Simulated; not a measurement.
Born–Oppenheimer molecular dynamics of a periodic cell of 27 atoms, Fe2P2H11N2O10 (host FePH6NO5, host structure P1, one H atom removed), cell charge -1. It starts from an unrelaxed structure (largest force component 2.74 eV/Å).

Level of theory: DFT PBE, scalar-relativistic, plane waves, PAW. Settings: accuracy low, cutoff 420 eV, k mesh 2x2x1, fermi-dirac smearing 0.05 eV, spin collinear.

| Item | Value |
| --- | --- |
| ensemble | NVT, Nosé–Hoover chain |
| time step | 1.5 fs |
| steps asked | 30 |
| set temperature | 1500 K |
| thermostat | time constant 200 fs, chain length 3 |
| seed | 113196 |

First frame:

```xyz
27
Lattice="4.8591 0.0000 0.0000 0.1097 5.7041 0.0000 0.0274 0.0079 9.0360" Properties=species:S:1:pos:R:3
Fe 0.037 0.004 0.203
Fe 2.529 2.863 8.828
H 4.001 2.856 4.119
H 1.512 0.006 4.922
H 4.637 0.013 4.960
H 3.090 1.994 5.278
H 3.110 3.699 5.298
H 0.624 0.850 3.747
H 0.717 4.850 3.760
H 0.467 2.067 7.292
H 0.395 3.634 7.323
H 2.784 0.780 1.708
H 2.920 4.917 1.726
P 0.418 2.859 1.770
P 2.932 5.702 7.270
N 3.119 2.855 4.700
N 0.742 5.707 4.341
O 3.775 2.869 1.501
O 1.317 0.023 7.542
O 0.680 2.859 3.306
O 3.070 0.047 5.733
O 1.020 2.876 7.198
O 3.383 0.006 1.843
O 1.129 1.627 1.091
O 1.134 4.100 1.103
O 3.558 1.206 7.975
O 3.616 4.424 7.885
```

Q: What does the run give?

A: All steps were run.

```
steps done                                               : 30
time covered                                             : 45 fs
mean temperature over the second half                    : 923 K
spread of the potential energy over the second half      : 13.8 meV per atom
mean potential energy of the second half above the start : 74.4 meV per atom
```

The conserved energy wandered by up to 5.6 meV per atom (net 0.4 meV per atom), which is poor conservation. The mean temperature of the second half is 38 % below the set value. A step of 1.5 fs is long for free X–H stretches (periods near 10 fs) and can bias their spread and the temperature. A run of 0.045 ps of so small a system gives no equilibrium averages. No Hubbard correction was used and the magnetic state wasn't searched. Limits of this set-up: coarse k mesh, low accuracy level, charged cell in a uniform background, uncorrected.

Q: What happens to the structure?

A: Mean squared displacements from the first frame to the last, about the centre of mass: Fe 0.11 Å², H 0.64 Å², P 0.04 Å², N 0.14 Å², O 0.11 Å². Another seed would give other details.

Q: How do temperature and energy run in time?

A: 
```csv
time (fs),T (K),potential energy less start (eV),conserved less start (meV/atom)
0.0,1500,0.000,0.00
3.0,1152,1.282,4.10
6.0,977,1.847,3.33
9.0,995,1.817,4.41
12.0,932,2.013,3.73
15.0,848,2.279,3.06
18.0,772,2.605,5.62
21.0,908,2.015,0.64
24.0,859,2.218,1.93
27.0,839,2.284,1.65
30.0,838,2.249,0.07
33.0,882,2.161,2.18
36.0,1092,1.403,-0.08
39.0,1125,1.302,0.06
42.0,883,2.211,3.27
45.0,881,2.146,0.41
```

Time of the run: 10 min on 1 thread of Arm Neoverse V1 (shared host), peak memory 0.66 GiB.
